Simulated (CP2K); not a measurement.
**CH5AlOTe (SMILES [OH][AlH][CH2][TeH]): PM6**

Aim: the energy difference between two shapes of CH5AlOTe at PM6, from 2 runs. 

The calculation is run with CP2K 2026.2.

7 further runs of the same task are left out: 2 that didn't finish, 5 set aside as unsound or not needed.

### 1 The system as given

CH5AlOTe: 9 atoms, total charge 0, spin state singlet. SMILES: `[OH][AlH][CH2][TeH]`. Geometry: a GFN2-xTB relaxation, a rough one for these elements and not checked as a minimum. This is one conformer, not always the lowest.

Bond lengths: O1–Al2 1.640 Å, Al2–C3 1.991 Å, Al2–Te4 2.765 Å, C3–Te4 2.227 Å, O1–H5 0.946 Å, Al2–H6 1.524 Å, C3–H7 1.088 Å, C3–H8 1.093 Å, Te4–H9 1.642 Å. Some angles: O1–Al2–C3 120.7°, O1–Al2–Te4 113.6°, C3–Al2–Te4 52.8°, Al2–C3–Te4 81.7°, Al2–Te4–C3 45.5°, O1–Al2–H6 118.5°, C3–Al2–H6 120.7°, Te4–Al2–H6 104.2°, Al2–O1–H5 177.5°, Al2–C3–H7 130.1°.

### 2 Energy and forces at PM6

qs.inp reads:

```
&GLOBAL
 PROJECT qs
 RUN_TYPE ENERGY_FORCE
 PRINT_LEVEL MEDIUM
&END GLOBAL

&FORCE_EVAL
 METHOD Quickstep
 &DFT
  &QS
   METHOD PM6
   EPS_DEFAULT 1.0E-10
   &SE
    &COULOMB
     CUTOFF [angstrom] 50
     RC_RANGE [angstrom] 0
    &END COULOMB
    &EXCHANGE
     CUTOFF [angstrom] 50
     RC_RANGE [angstrom] 0
    &END EXCHANGE
   &END SE
  &END QS
  # no periodic images
  &POISSON
   PERIODIC NONE
   POISSON_SOLVER ANALYTIC
  &END POISSON
  &SCF
   SCF_GUESS ATOMIC
   EPS_SCF 1.0E-06
   MAX_SCF 40
   &OT
    MINIMIZER DIIS
    PRECONDITIONER FULL_SINGLE_INVERSE
   &END OT
   &OUTER_SCF
    EPS_SCF 1.0E-06
    MAX_SCF 5
   &END OUTER_SCF
  &END SCF
  &PRINT
   &MOMENTS
    PERIODIC F
    REFERENCE COM
    MAX_MOMENT 1
   &END MOMENTS
   &MO_CUBES
    NLUMO 1
    NHOMO -1
    WRITE_CUBE F
   &END MO_CUBES
   &HIRSHFELD OFF
   &END HIRSHFELD
  &END PRINT
 &END DFT
 &SUBSYS
  &CELL
   ABC 14.4 13.7 13.5
   PERIODIC NONE
  &END CELL
  &COORD
   O     -1.548610     1.449900    -0.532720
   Al    -0.256310     0.834740     0.268010
   C      0.994560    -0.425160    -0.633980
   Te    -0.263400    -1.925400     0.426570
   H     -2.318900     1.787440    -0.966340
   H     -0.001910     1.291660     1.699100
   H      2.032460    -0.662060    -0.411230
   H      0.819730    -0.642570    -1.690510
   H      0.542400    -1.708550     1.841110
  &END COORD
  &TOPOLOGY
   &CENTER_COORDINATES
   &END CENTER_COORDINATES
  &END TOPOLOGY
 &END SUBSYS
 # extra output
 &PRINT
  &FORCES ON
  &END FORCES
 &END PRINT
&END FORCE_EVAL
```

Launch:

```bash
OMP_NUM_THREADS=1 cp2k.psmp -i qs.inp > qs.out 2>&1
```

The log of the run:

```text
CP2K| version string:                                       CP2K version 2026.2
[...]
 GLOBAL| Method name                                                        CP2K
[...]
 GLOBAL| Run type                                                   ENERGY_FORCE
[...]
                             - Atoms:                                          9
[...]
                             - Spherical basis functions:                     26
[...]
 Number of electrons:                                                         24
[...]
     1 OT DIIS     0.80E-01    0.0     0.42425546       -25.8751343139 -2.59E+01
[...]
     6 OT DIIS     0.80E-01    0.0     0.00000076       -30.6230299265 -8.16E-11
  *** SCF run converged in     6 steps ***
  Core-core repulsion energy [eV]:                           1187.48996525316466
  Core Hamiltonian energy [eV]:                             -1346.73738284872525
  Two-electron integral energy [eV]:                        -1348.09520916977272
  Electronic energy [eV]:                                   -2020.78498743361183
  Total energy [eV]:                                         -833.29502218044718
  Atomic reference energy [eV]:                               834.03066767712176
  Heat of formation [kcal/mol]:                                16.96438950747105
[...]
 SE_DIPOLE| Moment [Debye]         -0.54096876       0.63393913      -1.36650421
 SE_DIPOLE| Derivative [a.u.]       0.00000000       0.00000000       0.00000000
 *** WARNING in qs_scf_post_se.F:140 :: Printing of MO cube files not ***
 *** implemented for Semi-Empirical method.                           ***
 ENERGY| Total FORCE_EVAL ( QS ) energy [hartree]            -30.623029926532691
 FORCES| Atomic forces [hartree/bohr]
 FORCES|   Atom     x               y               z               |f|
 FORCES|      1 -7.11517812E-02  3.88921003E-02 -4.60807434E-02   9.32663195E-02
 FORCES|      2  3.81561013E-02  7.95015604E-03  9.65096525E-03   4.01526360E-02
 FORCES|      3 -1.33896913E-02 -3.93864069E-02  2.43380149E-03   4.16712884E-02
 FORCES|      4 -1.25723828E-02 -3.95799497E-02 -1.69506889E-02   4.48549115E-02
 FORCES|      5  3.09345714E-02 -1.44024825E-02  1.59003757E-02   3.76457322E-02
 FORCES|      6  7.55910968E-03  1.24834599E-02  1.48776412E-02   2.08403723E-02
 FORCES|      7  1.84232950E-03  2.06982951E-02  1.57924841E-04   2.07807252E-02
 FORCES|      8  5.62279988E-03  1.77942969E-02 -7.83105714E-03   2.02380418E-02
 FORCES|      9  1.29989435E-02 -4.44946902E-03  2.78417810E-02   3.10473039E-02
 FORCES| Sum     1.94289029E-16 -1.11022302E-16  2.01227923E-16
 FORCES| Total atomic force                                       3.00943276E-16
[...]
```

Wall time 0.93 s (1 thread of Arm Neoverse N1, shared host); peak memory 0.14 GiB.

### 3 The distorted shape

job.inp reads:

```
&GLOBAL
 PROJECT job
 RUN_TYPE ENERGY_FORCE
 PRINT_LEVEL MEDIUM
&END GLOBAL

&FORCE_EVAL
 METHOD Quickstep
 &DFT
  # Quickstep
  &QS
   METHOD PM6
   EPS_DEFAULT 1.0E-10
   &SE
    &COULOMB
     CUTOFF [angstrom] 50
     RC_RANGE [angstrom] 0
    &END COULOMB
    &EXCHANGE
     CUTOFF [angstrom] 50
     RC_RANGE [angstrom] 0
    &END EXCHANGE
   &END SE
  &END QS
  &POISSON
   PERIODIC NONE
   POISSON_SOLVER ANALYTIC
  &END POISSON
  # self-consistent field
  &SCF
   SCF_GUESS ATOMIC
   EPS_SCF 1.0E-06
   MAX_SCF 40
   &OT
    MINIMIZER DIIS
    PRECONDITIONER FULL_SINGLE_INVERSE
   &END OT
   &OUTER_SCF
    EPS_SCF 1.0E-06
    MAX_SCF 5
   &END OUTER_SCF
  &END SCF
  # extra output
  &PRINT
   &MOMENTS
    PERIODIC F
    REFERENCE COM
    MAX_MOMENT 1
   &END MOMENTS
   &MO_CUBES
    NLUMO 1
    NHOMO -1
    WRITE_CUBE F
   &END MO_CUBES
   &HIRSHFELD OFF
   &END HIRSHFELD
  &END PRINT
 &END DFT
 # atoms, cell and kinds
 &SUBSYS
  # vacuum box
  &CELL
   ABC 14.3 13.8 13.4
   PERIODIC NONE
  &END CELL
  &COORD
   O     -1.547712     1.502207    -0.512758
   Al    -0.216006     0.895367     0.325799
   C      1.015369    -0.455925    -0.574054
   Te    -0.258393    -2.005438     0.431326
   H     -2.311468     1.772410    -1.020730
   H     -0.055359     1.248182     1.665567
   H      2.015156    -0.660911    -0.351210
   H      0.819605    -0.641586    -1.674852
   H      0.453460    -1.737503     1.717283
  &END COORD
  &TOPOLOGY
   &CENTER_COORDINATES
   &END CENTER_COORDINATES
  &END TOPOLOGY
 &END SUBSYS
 &PRINT
  &FORCES ON
  &END FORCES
 &END PRINT
&END FORCE_EVAL
```

Launch:

```bash
OMP_NUM_THREADS=1 cp2k.psmp -i job.inp > job.out 2>&1
```

The log of the run:

```text
CP2K| version string:                                       CP2K version 2026.2
[...]
 GLOBAL| Method name                                                        CP2K
[...]
 GLOBAL| Run type                                                   ENERGY_FORCE
[...]
                             - Atoms:                                          9
[...]
                             - Spherical basis functions:                     26
[...]
 Number of electrons:                                                         24
[...]
     1 OT DIIS     0.80E-01    0.0     0.42641611       -25.8586820813 -2.59E+01
[...]
     9 OT DIIS     0.80E-01    0.0     0.00000084       -30.6001911617 -5.72E-11
  *** SCF run converged in     9 steps ***
  Core-core repulsion energy [eV]:                           1181.41163096712125
  Core Hamiltonian energy [eV]:                             -1349.40574314814626
  Two-electron integral energy [eV]:                        -1329.35887120894290
  Electronic energy [eV]:                                   -2014.08517875261759
  Total energy [eV]:                                         -832.67354778549657
  Atomic reference energy [eV]:                               834.03066767712176
  Heat of formation [kcal/mol]:                                31.29593065401311
[...]
 SE_DIPOLE| Moment [Debye]         -0.78867680      -0.06626736      -1.60720359
 SE_DIPOLE| Derivative [a.u.]       0.00000000       0.00000000       0.00000000
 *** WARNING in qs_scf_post_se.F:140 :: Printing of MO cube files not ***
 *** implemented for Semi-Empirical method.                           ***
 ENERGY| Total FORCE_EVAL ( QS ) energy [hartree]            -30.600191161779790
 FORCES| Atomic forces [hartree/bohr]
 FORCES|   Atom     x               y               z               |f|
 FORCES|      1 -4.22300861E-02  2.64052921E-02 -2.56335833E-02   5.60151785E-02
 FORCES|      2  1.07829206E-02 -2.46616640E-02 -1.00760983E-01   1.04294030E-01
 FORCES|      3 -5.67133952E-02 -2.54109005E-02 -7.49486374E-03   6.25962942E-02
 FORCES|      4 -3.70151388E-02 -3.37077764E-02 -8.61276435E-02   9.96208094E-02
 FORCES|      5  3.44891358E-02 -1.57492631E-02  1.75397838E-02   4.17753970E-02
 FORCES|      6  1.65606051E-02  3.34009408E-02  9.30029189E-02   1.00196903E-01
 FORCES|      7  1.96672270E-02  1.50175744E-02  3.33492122E-03   2.49689619E-02
 FORCES|      8  9.14748206E-03  1.94458619E-02  1.22318650E-02   2.47272419E-02
 FORCES|      9  4.53112497E-02  5.25993489E-03  9.39075846E-02   1.04400243E-01
 FORCES| Sum    -1.38777878E-16  2.77555756E-17  1.38777878E-16
 FORCES| Total atomic force                                       1.98214457E-16
[...]
```

It took 0.93 s on 1 thread of Arm Neoverse N1, shared host; peak memory 0.14 GiB.

### 4 What came out

Level: PM6.

```
                                                  quantity          value
                                 first shape: total energy   -30.62303 Eh
                                first shape: dipole moment         1.60 D
    first shape: heat of formation at this unrelaxed shape  17.0 kcal/mol
                     first shape: largest force on an atom     4.796 eV/Å
                             distorted shape: total energy   -30.60019 Eh
                            distorted shape: dipole moment         1.79 D
distorted shape: heat of formation at this unrelaxed shape  31.3 kcal/mol
                 distorted shape: largest force on an atom     5.368 eV/Å
                    energy change with the atoms displaced       0.621 eV
```

**Reading.** With the atoms displaced the energy rises by 0.62 eV (14.3 kcal/mol). The first shape isn't relaxed at this level, so the change isn't measured from a minimum. The largest force (first shape) is 4.80 eV/Å: the shape isn't a stationary point for this species at this level.
